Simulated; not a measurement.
**Nd2C3: a trial structure relaxed**

The task: take a trial cell of Nd2C3 to zero force and stress.

Method: DFT PBE, scalar-relativistic, plane waves, PAW; 4f electrons in the core of a trivalent norm-conserving potential.

3 further runs of the same task are left out: 2 that didn't finish, 1 set aside as unsound or not needed.

## (1) The starting structure

It takes space group P4/mmm (No. 123, tetragonal). Conventional cell: a = 4.961 Å, b = 4.961 Å, c = 4.616 Å, α = 90.00°, β = 90.00°, γ = 90.00°. Nd (site symmetry 4/mmm) has 6 C at 2.31 to 2.48 Å as nearest neighbours. Nd (site symmetry 4/mmm) is surrounded by 12 C at 3.39 to 3.51 Å. C (site symmetry mmm) is surrounded by 6 Nd at 2.48 to 3.39 Å. C (site symmetry 4/mmm) is surrounded by 2 Nd at 2.31 Å.

As a file:

```
Nd C
1.0
     4.96109    0.00000    0.00000
     0.00000    4.96109    0.00000
     0.00000    0.00000    4.61585
Nd C
2 3
Cartesian
  0.0000 0.0000 2.3079
  2.4805 2.4805 0.0000
  0.0000 2.4805 2.3079
  2.4805 0.0000 2.3079
  0.0000 0.0000 0.0000
```

The cell is invented: random cell by space group and Wyckoff sites (P4/mmm, No. 123). Its size is a rough estimate.

## (2) Probe: one point on a coarse mesh

input.yaml reads:

```yaml
crystal:
  lattice:
    - [4.96108607, 0.0, 0.0]
    - [0.0, 4.96108607, 0.0]
    - [0.0, 0.0, 4.6158493]
  atoms:
    - { symbol: Nd, position: [0.0, 0.0, 0.5] }
    - { symbol: Nd, position: [0.5, 0.5, 0.0] }
    - { symbol: C, position: [0.0, 0.5, 0.5] }
    - { symbol: C, position: [0.5, 0.0, 0.5] }
    - { symbol: C, position: [0.0, 0.0, 0.0] }
basis:
  ecutwfc: 660
kpoints:
  mp_grid: { grid: [4, 4, 4] }
hamiltonian:
  xc: pbe
  pseudopotentials:
    kind: paw
    paw: { Nd: "pseudopotentials/pbe/nc/lanthanide_3plus/Nd.nc.paw" }
scf:
  occupations: { method: gaussian, width: 0.1 }
  lower_state_search: "off"
output:
  forces: true
  stress: true
  eigenvalues: true
```

Command:

```bash
$ dft run input.yaml --threads 1 --pin off --max-ram 2560MiB --backend cpu --events-out ev --progress --plain --runs-dir out
```

Standard output:

```text
[... 35 lines left out ...]
SCF 1 converged in 10 iterations: F = -2823.162524 eV  dr2 = 3.02e-8
SCF converged after 10 iterations
Free energy (F): -2823.162524 eV
Harris-Foulkes:  -2823.162524 eV  (|F-HF|=1.18e-8)
Internal energy: -2823.129960 eV  (E = F + TS)
E sigma→0 (E₀):  -2823.146242 eV
Entropy (-TS):   -0.032563 eV (-6.513 meV/atom)
Fermi energy:    6.908972 eV
--- Per-component energies (eV) ---
  E_band       = -202.701659
  E_kinetic    = 707.972571
  E_local      = -1288.592064  (includes V_loc(G=0)·N_el)
  E_nonlocal   = 188.615240
  E_hartree    = 362.797453
  E_xc         = -641.082164
  E_vxc        = -521.918973  (∫ρ·V_xc dr)
  E_paw        = -293.314087  (= ΣΔE_a)
  E_vpaw       = -14.372440  (= ΣTr[D̂ρ^β])
  E_aug_tail   = 0.000001  (compensation charges beyond the density's cutoff)
  E_ewald      = -1859.526910
  E_smearing   = -0.032563  (= −TS)
  E_closure    = -0.000000  (closes the sum)
  Σ components = -2823.162524   (vs F -2823.162524, Δ=0.00e0)
--- Forces (eV/Å), atoms counted from 1 ---
  atom   1  Nd     0.00000000     0.00000000     0.00000000
  atom   2  Nd     0.00000000     0.00000000     0.00000000
  atom   3  C      0.00000000    -0.00000000     0.00000000
  atom   4  C     -0.00000000     0.00000000     0.00000000
  atom   5  C      0.00000000    -0.00000000     0.00000000
  max |Σ_I F_I| component: 2.57e-29 eV/Å
--- Stress (GPa, compression-positive) ---
      -11.686134       0.000000       0.000000
        0.000000     -11.686134       0.000000
        0.000000       0.000000      -2.267217
  P = ⅓ Tr σ = -8.5465 GPa (-85.465 kbar)
--- Band table (eV; the first three rows and the last of 18) ---
  k-point 0: bands = ["-32.3036", "-28.7213", "-13.1891", "-13.1891", "-13.1504", "-10.3973", "-10.1149", "-10.1149", "-2.4972", "-1.7732", "-1.5784", "6.2562", "6.2562", "6.6428", "7.2056", "7.2056", "7.3447", "8.1380", "8.4423", "8.4423", "8.4671", "8.6013"]
  k-point 1: bands = ["-32.3029", "-28.7197", "-13.1857", "-13.1857", "-13.1747", "-10.5436", "-10.1091", "-10.1091", "-2.1139", "-1.5321", "-1.2534", "5.8234", "5.9688", "5.9688", "6.3510", "6.3510", "6.3859", "7.0044", "8.3367", "8.3367", "8.7165", "8.7827"]
  k-point 2: bands = ["-32.3021", "-28.7181", "-13.1988", "-13.1824", "-13.1824", "-10.6793", "-10.1033", "-10.1033", "-1.9156", "-1.4841", "-0.2631", "4.7804", "5.6074", "5.7036", "5.7036", "5.8489", "5.8772", "5.8772", "8.3050", "8.3050", "9.0897", "9.6972"]
  k-point 17: bands = ["-32.3012", "-28.7159", "-13.2011", "-13.2011", "-13.1918", "-10.6647", "-10.2382", "-10.2382", "-0.6492", "-0.6492", "-0.1688", "4.3811", "4.3811", "4.6874", "4.7848", "5.2847", "5.3592", "8.1720", "8.3006", "8.3006", "9.0812", "9.2602"]
```

It took 5.9 s on 1 thread of Arm Neoverse V1, shared host; peak memory 0.38 GiB.

From the probe: pressure -8.5 GPa, largest force 0.00 eV/Å, gap on this mesh none (metal). A cheap, loose relaxation comes first.

## (3) Coarse relaxation

input.yaml: that of step 2 with these lines changed.

```diff
@@ -27 +27,6 @@
   eigenvalues: true
+relax:
+  adjacent_minimum: "off"
+  f_tol: 0.04
+  max_steps: 70
+  cell: { stress_tol: 0.4 }
```

Command:

```bash
$ dft run input.yaml --threads 1 --pin off --max-ram 2560MiB --backend cpu --events-out ev --progress --plain --runs-dir out
```

Standard output:

```text
Warning: RAYON_NUM_THREADS=1 ignored (pool sized by the plan → 1); use --threads N
Nd: read from a norm-conserving record beside PAW files; such a site has no one-centre terms, and under a hybrid no exact exchange with its core (scaled_semilocal), whatever hamiltonian.pseudopotentials.frozen_core_exchange says
Engine: dft, aarch64-unknown-linux-gnu
Pseudopotentials: kind: paw
Pseudopotential: Nd, nc, valence charge 11, recommended cutoff 653.07327 eV (normal), <dir>
Pseudopotential: C, paw, valence charge 4, recommended cutoff 420 eV (normal), C.paw
Functional definition: PBE
  parameter kappa = 0.804
  parameter beta = 0.06672455060314922
  exchange = pbe_x(kappa = kappa, mu = beta*pi^2/3)
  correlation = pbe_c(beta = beta)
Crystal: 5 atoms, lattice volume = 113.607 Å³
Basis set: ecut = 660 eV, 4383 PW (Γ), exchange–correlation on 90×90×80 points (8 copies of the dense FFT grid, shifted against one another)
Bands: 22, of which v1, the nominal top of the filled ones, is band 17 counted from 1 (16 counted from 0)
Symmetry: 16 space group operations
Space group: P4/mmm (ITA 123), of the structure as read, at distance tolerance 4.8e-5 Å
k-points: 18 of 64
Non-local potential: Nd, projectors of the file, l = 0: 2, l = 1: 2, l = 2: 2, l = 3: 1
Non-local potential: C, projectors of the file, l = 0: 2, l = 1: 2, l = 2: 1
PAW form: soft (Blöchl's): semilocal exchange-correlation on the pseudo side does not see the compensation charge
PAW one-centre angular grid: C, 110 points (default); XC on 64 Gauss nodes
Initial density: superposition of atomic densities (chi_scale 0.1, normalization cell, long waves kept (reshape's long-wave potential 0.01 eV rms))
Initial wavefunctions: pseudopotential atomic-orbital guess
Functional: x = pbe(κ = 0.804, μ = 0.2195149727645171), c = pbe(β = 0.06672455060314922)
SCF iter   1: F=—  HF=-2824.516824 eV  |F-HF|=—  |Δ(HF+E_count)|=         —  Δρ=4.55e-2  dr2=6.39e0  ethr=3.10e-3  ⟨swp⟩=5.1  Hψ=1660  notcnv=0
preconditioner: auto → Kerker (q_TF=auto, 2.231 Å⁻¹)  [metal: Δε(μ)=0.007 eV  Ē_g=11.451 eV  σ=0.100 eV  W_gap=0.04  n_scr=18 (ndim 8)  ℏωp=19.1 eV  f_vac=0.000  D(μ)=4.80/eV (n_scr^D=32)]
SCF iter   2: F=—  HF=-2823.596547 eV  |F-HF|=—  |Δ(HF+E_count)|=   9.20e-1  Δρ=2.28e-2  dr2=2.03e0  ethr=3.10e-3  ⟨swp⟩=2.7  Hψ=714  notcnv=0  defer=3
SCF iter   3: F=—  HF=-2823.171748 eV  |F-HF|=—  |Δ(HF+E_count)|=   4.25e-1  Δρ=1.08e-2  dr2=1.58e-1  ethr=3.10e-3  ⟨swp⟩=2.9  Hψ=641  notcnv=0  defer=4
SCF iter   4: F=—  HF=-2823.172959 eV  |F-HF|=—  |Δ(HF+E_count)|=   1.21e-3  Δρ=8.10e-3  dr2=1.22e-1  ethr=4.65e-4  ⟨swp⟩=2.7  Hψ=693  notcnv=0  defer=3
SCF iter   5: F=—  HF=-2823.165619 eV  |F-HF|=—  |Δ(HF+E_count)|=   7.34e-3  Δρ=4.45e-3  dr2=3.48e-2  ethr=3.58e-4  ⟨swp⟩=1.1  Hψ=403  notcnv=0  defer=3
SCF iter   6: F=—  HF=-2823.162670 eV  |F-HF|=—  |Δ(HF+E_count)|=   2.95e-3  Δρ=1.03e-3  dr2=1.66e-3  ethr=1.02e-4  ⟨swp⟩=1.3  Hψ=399  notcnv=0  defer=3
SCF iter   7: F=—  HF=-2823.162533 eV  |F-HF|=—  |Δ(HF+E_count)|=   1.37e-4  Δρ=9.16e-5  dr2=1.15e-5  ethr=4.89e-6  ⟨swp⟩=2.0  Hψ=517  notcnv=0  defer=3
SCF iter   8: F=—  HF=-2823.162524 eV  |F-HF|=—  |Δ(HF+E_count)|=   9.37e-6  Δρ=4.49e-5  dr2=2.62e-6  ethr=3.39e-8  ⟨swp⟩=2.3  Hψ=719  notcnv=0  defer=3
SCF iter   9: F=—  HF=-2823.162524 eV  |F-HF|=—  |Δ(HF+E_count)|=   1.69e-7  Δρ=1.71e-5  dr2=5.35e-7  ethr=7.71e-9  ⟨swp⟩=2.3  Hψ=570  notcnv=0  defer=3
SCF iter  10: F=-2823.162524 eV  HF=-2823.162524 eV  |F-HF|=1.20e-8  |Δ(HF+E_count)|=   4.20e-8  Δρ=3.93e-6  dr2=3.03e-8  ethr=2.94e-10  ⟨swp⟩=5.9  Hψ=1983  notcnv=0
SCF 1 converged in 10 iterations: F = -2823.162524 eV  dr2 = 3.03e-8
relax step   1: F+E_penalty+E_count = -2823.16252379 eV  Δ(F+E_penalty+E_count) = +0.000e0 eV  max|allowed force component| = 3.777e-29 eV/Å  Δτ_max = 0.0000 Å  P = -8.547 GPa  Ω = 113.607 Å³  (10 SCF iters, dr2 threshold 1.00e-7 eV, accepted)
Crystal: 5 atoms, lattice volume = 102.126 Å³
Basis set: ecut = 660 eV, 3895 PW (Γ), exchange–correlation on 90×90×80 points (8 copies of the dense FFT grid, shifted against one another)
Initial density: handed on by an earlier stage of this run
Initial wavefunctions: those handed on with the density
iter 1 solved again at ethr=4.34e-4 eV; its pass at ethr=3.10e-3 eV (dr2=1.47e-1 eV) is discarded
SCF iter   1: F=—  HF=-2823.791161 eV  |F-HF|=—  |Δ(HF+E_count)|=         —  Δρ=9.17e-3  dr2=1.49e-1  ethr=4.34e-4  ⟨swp⟩=1.0  Hψ=2733  notcnv=0
preconditioner: auto → Kerker (q_TF=auto, 2.271 Å⁻¹)  [metal: Δε(μ)=0.037 eV  Ē_g=11.213 eV  σ=0.100 eV  W_gap=0.20  n_scr=18 (ndim 8)  ℏωp=20.1 eV  f_vac=0.000  D(μ)=7.59/eV (n_scr^D=80)]
SCF iter   2: F=—  HF=-2823.776148 eV  |F-HF|=—  |Δ(HF+E_count)|=   1.50e-2  Δρ=3.78e-3  dr2=2.50e-2  ethr=4.34e-4  ⟨swp⟩=1.2  Hψ=402  notcnv=0
SCF iter   3: F=—  HF=-2823.774474 eV  |F-HF|=—  |Δ(HF+E_count)|=   1.67e-3  Δρ=1.20e-3  dr2=1.35e-3  ethr=7.35e-5  ⟨swp⟩=2.0  Hψ=488  notcnv=0
SCF iter   4: F=—  HF=-2823.774615 eV  |F-HF|=—  |Δ(HF+E_count)|=   1.40e-4  Δρ=4.90e-4  dr2=4.17e-4  ethr=3.97e-6  ⟨swp⟩=2.0  Hψ=559  notcnv=0
SCF iter   5: F=—  HF=-2823.774541 eV  |F-HF|=—  |Δ(HF+E_count)|=   7.38e-5  Δρ=1.66e-4  dr2=3.94e-5  ethr=1.23e-6  ⟨swp⟩=2.1  Hψ=513  notcnv=0
SCF iter   6: F=—  HF=-2823.774545 eV  |F-HF|=—  |Δ(HF+E_count)|=   4.13e-6  Δρ=8.27e-5  dr2=9.93e-6  ethr=1.16e-7  ⟨swp⟩=2.1  Hψ=567  notcnv=0
SCF iter   7: F=-2823.774543 eV  HF=-2823.774543 eV  |F-HF|=5.10e-8  |Δ(HF+E_count)|=   1.44e-6  Δρ=1.35e-5  dr2=2.80e-7  ethr=1.47e-9  ⟨swp⟩=5.5  Hψ=2141  notcnv=0
SCF 2 converged in 7 iterations: F = -2823.774543 eV  dr2 = 2.80e-7
relax step   2: F+E_penalty+E_count = -2823.77454339 eV  Δ(F+E_penalty+E_count) = -6.120e-1 eV  max|allowed force component| = 1.073e-29 eV/Å  Δτ_max = 0.0000 Å  P = -4.437 GPa  Ω = 102.126 Å³  energy of the carried Pulay correction = +3.748e-4 eV  (7 SCF iters, dr2 threshold 5.00e-7 eV, accepted)
Crystal: 5 atoms, lattice volume = 91.891 Å³
Basis set: ecut = 660 eV, 3575 PW (Γ), exchange–correlation on 90×90×80 points (8 copies of the dense FFT grid, shifted against one another)
iter 1 solved again at ethr=2.10e-4 eV; its pass at ethr=3.10e-3 eV (dr2=7.14e-2 eV) is discarded
SCF iter   1: F=—  HF=-2823.913828 eV  |F-HF|=—  |Δ(HF+E_count)|=         —  Δρ=9.69e-3  dr2=7.13e-2  ethr=2.10e-4  ⟨swp⟩=1.7  Hψ=2637  notcnv=0
preconditioner: auto → Kerker (q_TF=auto, 2.312 Å⁻¹)  [metal: Δε(μ)=0.052 eV  Ē_g=11.512 eV  σ=0.100 eV  W_gap=0.29  n_scr=18 (ndim 8)  ℏωp=21.2 eV  f_vac=0.000  D(μ)=8.09/eV (n_scr^D=92)]
SCF iter   2: F=—  HF=-2823.901071 eV  |F-HF|=—  |Δ(HF+E_count)|=   1.28e-2  Δρ=4.25e-3  dr2=1.21e-2  ethr=2.10e-4  ⟨swp⟩=2.1  Hψ=495  notcnv=0
SCF iter   3: F=—  HF=-2823.899922 eV  |F-HF|=—  |Δ(HF+E_count)|=   1.15e-3  Δρ=9.51e-4  dr2=6.88e-4  ethr=3.57e-5  ⟨swp⟩=2.0  Hψ=563  notcnv=0
SCF iter   4: F=—  HF=-2823.900092 eV  |F-HF|=—  |Δ(HF+E_count)|=   1.70e-4  Δρ=2.33e-4  dr2=6.76e-5  ethr=2.02e-6  ⟨swp⟩=2.4  Hψ=563  notcnv=0
SCF iter   5: F=—  HF=-2823.900070 eV  |F-HF|=—  |Δ(HF+E_count)|=   2.17e-5  Δρ=6.89e-5  dr2=7.25e-6  ethr=1.99e-7  ⟨swp⟩=2.0  Hψ=550  notcnv=0
SCF iter   6: F=—  HF=-2823.900072 eV  |F-HF|=—  |Δ(HF+E_count)|=   1.55e-6  Δρ=2.60e-5  dr2=7.51e-7  ethr=2.13e-8  ⟨swp⟩=2.3  Hψ=626  notcnv=0
SCF iter   7: F=-2823.900072 eV  HF=-2823.900072 eV  |F-HF|=7.47e-9  |Δ(HF+E_count)|=   1.11e-7  Δρ=5.62e-6  dr2=4.02e-8  ethr=1.47e-9  ⟨swp⟩=6.4  Hψ=1772  notcnv=0
SCF 3 converged in 7 iterations: F = -2823.900072 eV  dr2 = 4.02e-8
relax step   3: F+E_penalty+E_count = -2823.90007164 eV  Δ(F+E_penalty+E_count) = -1.255e-1 eV  max|allowed force component| = 4.907e-29 eV/Å  Δτ_max = 0.0000 Å  P = +1.602 GPa  Ω = 91.891 Å³  energy of the carried Pulay correction = +7.437e-4 eV  (7 SCF iters, dr2 threshold 5.00e-7 eV, accepted)
Crystal: 5 atoms, lattice volume = 94.272 Å³
Basis set: ecut = 660 eV, 3695 PW (Γ), exchange–correlation on 90×90×80 points (8 copies of the dense FFT grid, shifted against one another)
iter 1 solved again at ethr=1.93e-5 eV; its pass at ethr=3.10e-3 eV (dr2=6.57e-3 eV) is discarded
SCF iter   1: F=—  HF=-2823.913083 eV  |F-HF|=—  |Δ(HF+E_count)|=         —  Δρ=3.03e-3  dr2=6.73e-3  ethr=1.93e-5  ⟨swp⟩=2.3  Hψ=2465  notcnv=0
preconditioner: auto → Kerker (q_TF=auto, 2.302 Å⁻¹)  [metal: Δε(μ)=0.002 eV  Ē_g=11.478 eV  σ=0.100 eV  W_gap=0.01  n_scr=18 (ndim 8)  ℏωp=20.9 eV  f_vac=0.000  D(μ)=8.32/eV (n_scr^D=92)]
SCF iter   2: F=—  HF=-2823.911842 eV  |F-HF|=—  |Δ(HF+E_count)|=   1.24e-3  Δρ=1.21e-3  dr2=9.61e-4  ethr=1.93e-5  ⟨swp⟩=2.0  Hψ=490  notcnv=0
SCF iter   3: F=—  HF=-2823.911716 eV  |F-HF|=—  |Δ(HF+E_count)|=   1.25e-4  Δρ=2.11e-4  dr2=3.52e-5  ethr=2.83e-6  ⟨swp⟩=2.1  Hψ=561  notcnv=0
SCF iter   4: F=—  HF=-2823.911702 eV  |F-HF|=—  |Δ(HF+E_count)|=   1.44e-5  Δρ=5.53e-5  dr2=3.80e-6  ethr=1.03e-7  ⟨swp⟩=2.4  Hψ=655  notcnv=0
iter 5 did not close the SCF: its close was put off for the readings that it lacked (scf_convergence_deferred on its scf_iter line)
SCF iter   5: F=-2823.911704 eV  HF=-2823.911704 eV  |F-HF|=7.51e-8  |Δ(HF+E_count)|=   2.05e-6  Δρ=1.38e-5  dr2=2.05e-7  ethr=1.12e-8  ⟨swp⟩=2.2  Hψ=593  notcnv=0
SCF iter   6: F=-2823.911704 eV  HF=-2823.911704 eV  |F-HF|=1.08e-9  |Δ(HF+E_count)|=   1.04e-7  Δρ=5.17e-6  dr2=2.85e-8  ethr=6.03e-10  ⟨swp⟩=3.4  Hψ=1698  notcnv=0
the search or the solves at the SCF's close seem to have found levels that the self-consistency loop had missed (the run counts 1). By its estimate they hold under 1e-12 electrons; where the run keeps them, the occupations were computed again with them
SCF 4 converged in 6 iterations: F = -2823.911704 eV  dr2 = 2.85e-8
relax step   4: F+E_penalty+E_count = -2823.91170404 eV  Δ(F+E_penalty+E_count) = -1.163e-2 eV  max|allowed force component| = 2.524e-30 eV/Å  Δτ_max = 0.0000 Å  P = -0.010 GPa  Ω = 94.272 Å³  energy of the carried Pulay correction = +6.549e-4 eV  (6 SCF iters, dr2 threshold 5.00e-7 eV, accepted)
Basis set: ecut = 660 eV, 3695 PW (Γ), exchange–correlation on 80×80×80 points (8 copies of the dense FFT grid, shifted against one another)
Initial wavefunctions: pseudopotential atomic-orbital guess (no wavefunctions were taken with the density)
iter 1 solved again at ethr=9.82e-8 eV; its pass at ethr=3.10e-3 eV (dr2=3.34e-5 eV) is discarded
SCF iter   1: F=—  HF=-2823.910879 eV  |F-HF|=—  |Δ(HF+E_count)|=         —  Δρ=8.82e-5  dr2=4.16e-7  ethr=9.82e-8  ⟨swp⟩=4.1  Hψ=2982  notcnv=0
preconditioner: auto → Kerker (q_TF=auto, 2.302 Å⁻¹)  [metal: Δε(μ)=0.047 eV  Ē_g=11.462 eV  σ=0.100 eV  W_gap=0.25  n_scr=18 (ndim 8)  ℏωp=20.9 eV  f_vac=0.000  D(μ)=8.36/eV (n_scr^D=92)]
SCF iter   2: F=—  HF=-2823.910927 eV  |F-HF|=—  |Δ(HF+E_count)|=   4.81e-5  Δρ=4.59e-5  dr2=1.16e-7  ethr=1.22e-9  ⟨swp⟩=2.4  Hψ=720  notcnv=0
iter 3 did not close the SCF: its close was put off for the readings that it lacked (scf_convergence_deferred on its scf_iter line)
SCF iter   3: F=-2823.910929 eV  HF=-2823.910929 eV  |F-HF|=7.28e-11  |Δ(HF+E_count)|=   1.27e-6  Δρ=1.76e-6  dr2=2.97e-9  ethr=3.40e-10  ⟨swp⟩=2.0  Hψ=709  notcnv=0
iter 4 did not close the SCF: its close was put off for the readings that it lacked (scf_convergence_deferred on its scf_iter line)
SCF iter   4: F=-2823.910929 eV  HF=-2823.910929 eV  |F-HF|=1.20e-10  |Δ(HF+E_count)|=  4.63e-10  Δρ=8.04e-7  dr2=8.39e-10  ethr=8.73e-12  ⟨swp⟩=2.0  Hψ=556  notcnv=0
iter 5 did not close the SCF: its close was put off for the readings that it lacked (scf_convergence_deferred on its scf_iter line)
SCF iter   5: F=-2823.910929 eV  HF=-2823.910929 eV  |F-HF|=3.32e-11  |Δ(HF+E_count)|=  2.54e-10  Δρ=3.31e-7  dr2=8.53e-11  ethr=2.47e-12  ⟨swp⟩=2.1  Hψ=657  notcnv=0
SCF iter   6: F=-2823.910929 eV  HF=-2823.910929 eV  |F-HF|=4.55e-13  |Δ(HF+E_count)|=  6.37e-12  Δρ=5.51e-8  dr2=4.66e-12  ethr=1.00e-12  ⟨swp⟩=2.8  Hψ=1233  notcnv=0
SCF 5 converged in 6 iterations: F = -2823.910929 eV  dr2 = 4.66e-12
relax step   5: F+E_penalty+E_count = -2823.91092877 eV  Δ(F+E_penalty+E_count) = +7.753e-4 eV  max|allowed force component| = 2.603e-30 eV/Å  Δτ_max = 0.0000 Å  P = -0.009 GPa  Ω = 94.272 Å³  stress off target by 1.85e-2 GPa  SCF on the basis re-selected at this cell (its energy is not comparable with the rows above)  (6 SCF iters)
basis re-selected at this cell: Δ(F+E_penalty+E_count) = +7.753e-4 eV, ΔP = +0.001 GPa vs the last step (what re-selecting the basis moved, of the pressure what is left beyond the Pulay correction that the steps carried, after the strain that the cell walked since its last selection, with what the two solves' SCF thresholds leave and, on support functions, any second-order correction that the steps lacked; it is no measure of the basis error at this ecutwfc). The dense FFT grid was sized anew with the basis: this SCF ran on 40×40×40 points, the steps before it on 45×45×40, so part of this shift can come from that change (see relax.cell in the input reference). This SCF's stress stands 1.85e-2 GPa from its target on what of the cell is left free (relax.cell.stress_tol is 4.00e-1 GPa) and its largest allowed force component is 2.60e-30 eV/Å (relax.f_tol is 4.00e-2 eV/Å): within both
SCF converged after 6 iterations
Free energy (F): -2823.910929 eV
Harris-Foulkes:  -2823.910929 eV  (|F-HF|=4.55e-13)
Internal energy: -2823.869152 eV  (E = F + TS)
E sigma→0 (E₀):  -2823.890040 eV
Entropy (-TS):   -0.041777 eV (-8.355 meV/atom)
Fermi energy:    9.203538 eV
--- Per-component energies (eV) ---
  E_band       = -131.105726
  E_kinetic    = 723.127554
  E_local      = -1131.844853  (includes V_loc(G=0)·N_el)
  E_nonlocal   = 189.755612
  E_hartree    = 316.415349
  E_xc         = -647.033651
  E_vxc        = -530.001994  (∫ρ·V_xc dr)
  E_paw        = -293.807269  (= ΣΔE_a)
  E_vpaw       = -14.972768  (= ΣTr[D̂ρ^β])
  E_aug_tail   = 0.000001  (compensation charges beyond the density's cutoff)
  E_ewald      = -1980.481896
  E_smearing   = -0.041777  (= −TS)
  E_closure    = 0.000000  (closes the sum)
  Σ components = -2823.910929   (vs F -2823.910929, Δ=0.00e0)
--- Forces (eV/Å), atoms counted from 1 ---
  atom   1  Nd    -0.00000000    -0.00000000     0.00000000
  atom   2  Nd     0.00000000     0.00000000     0.00000000
  atom   3  C     -0.00000000     0.00000000     0.00000000
  atom   4  C      0.00000000     0.00000000     0.00000000
  atom   5  C      0.00000000     0.00000000     0.00000000
  max |Σ_I F_I| component: 3.45e-30 eV/Å
--- Stress (GPa, compression-positive) ---
       -0.018541       0.000000       0.000000
        0.000000      -0.018541       0.000000
        0.000000       0.000000       0.009100
  P = ⅓ Tr σ = -0.0093 GPa (-0.093 kbar)
--- Band table (eV; the first three rows and the last of 18) ---
  k-point 0: bands = ["-29.5177", "-26.4590", "-10.4431", "-10.4431", "-10.4429", "-8.2110", "-8.2095", "-8.2095", "-0.8211", "-0.0480", "-0.0469", "8.4969", "8.4969", "8.4981", "9.1924", "9.1924", "9.1930", "10.7376", "10.7393", "10.8505", "10.8515", "10.8515"]
  k-point 1: bands = ["-29.5165", "-26.4572", "-10.4752", "-10.4347", "-10.4347", "-8.3975", "-8.2088", "-8.2088", "-0.4906", "0.0038", "0.6563", "7.7802", "8.0931", "8.0931", "8.1711", "8.3168", "8.3168", "9.1721", "11.1656", "11.2560", "11.2560", "11.3851"]
  k-point 2: bands = ["-29.5153", "-26.4554", "-10.5067", "-10.4263", "-10.4263", "-8.5678", "-8.2082", "-8.2082", "-0.2794", "0.0565", "1.8166", "6.7571", "7.5905", "7.6039", "7.6758", "7.6758", "7.9259", "7.9259", "11.2610", "11.2610", "11.7467", "12.2555"]
  k-point 17: bands = ["-29.5112", "-26.4469", "-10.4847", "-10.4847", "-10.4847", "-8.5251", "-8.5230", "-8.5230", "1.9651", "1.9651", "1.9669", "5.9604", "5.9604", "5.9618", "6.5936", "6.5957", "7.3510", "10.5214", "10.5218", "10.5218", "12.0098", "12.0110"]
--- Relaxed structure (4 steps of the walk, 4 accepted, 1 SCFs on fresh bases) ---
  F+E_penalty+E_count = -2823.91092877 eV   max|allowed force component| = 2.603e-30 eV/Å   (the final SCF, on the basis selected at the relaxed cell)
  cell:  # Å, volume = 94.2716 Å³
    - [4.551539505716725, -1.5782368740889657e-33, 0.0]
    - [-1.5782368740889657e-33, 4.551539505716726, 0.0]
    - [0.0, 0.0, 4.550556081986796]
  atoms:
    - { symbol: Nd, position: [4.215688902537048e-36, 6.6723133709219465e-37, 0.49999999999999994] }
    - { symbol: Nd, position: [0.5, 0.5, 0.0] }
    - { symbol: C, position: [-4.552337440797203e-35, 0.5, 0.49999999999999994] }
    - { symbol: C, position: [0.5, 1.8803792227143915e-36, 0.49999999999999994] }
    - { symbol: C, position: [-1.0918330970599551e-36, 6.065739428110856e-38, 0.0] }
```

Wall time 29 s (1 thread of Arm Neoverse V1, shared host); peak memory 0.4 GiB.

Step by step:

```csv
step,energy from step 1 (eV/cell),largest force component (eV/Å),pressure (GPa),volume (Å³)
1,0.0000,0.0000,-8.55,113.61
2,-0.6120,0.0000,-4.44,102.13
3,-0.7375,0.0000,1.60,91.89
4,-0.7492,0.0000,-0.01,94.27
5,-0.7484,0.0000,-0.01,94.27
```

Step 1 is the start. Step 5 repeats the geometry before it on a plane-wave basis chosen anew for that cell, so its energy need not be comparable with the rows above.

|  | before | after | change |
| --- | --- | --- | --- |
| a (Å) | 4.961 | 4.552 | -8.3 % |
| b (Å) | 4.961 | 4.552 | -8.3 % |
| c (Å) | 4.616 | 4.551 | -1.4 % |
| volume (Å³/atom) | 22.72 | 18.85 | -17.0 % |
| shortest distance (Å) | 2.308 | 2.275 | -1.4 % |
| space group (0.01 Å) | P4/mmm | Pm-3m | changed |

(Continued in part 2 of 2.)
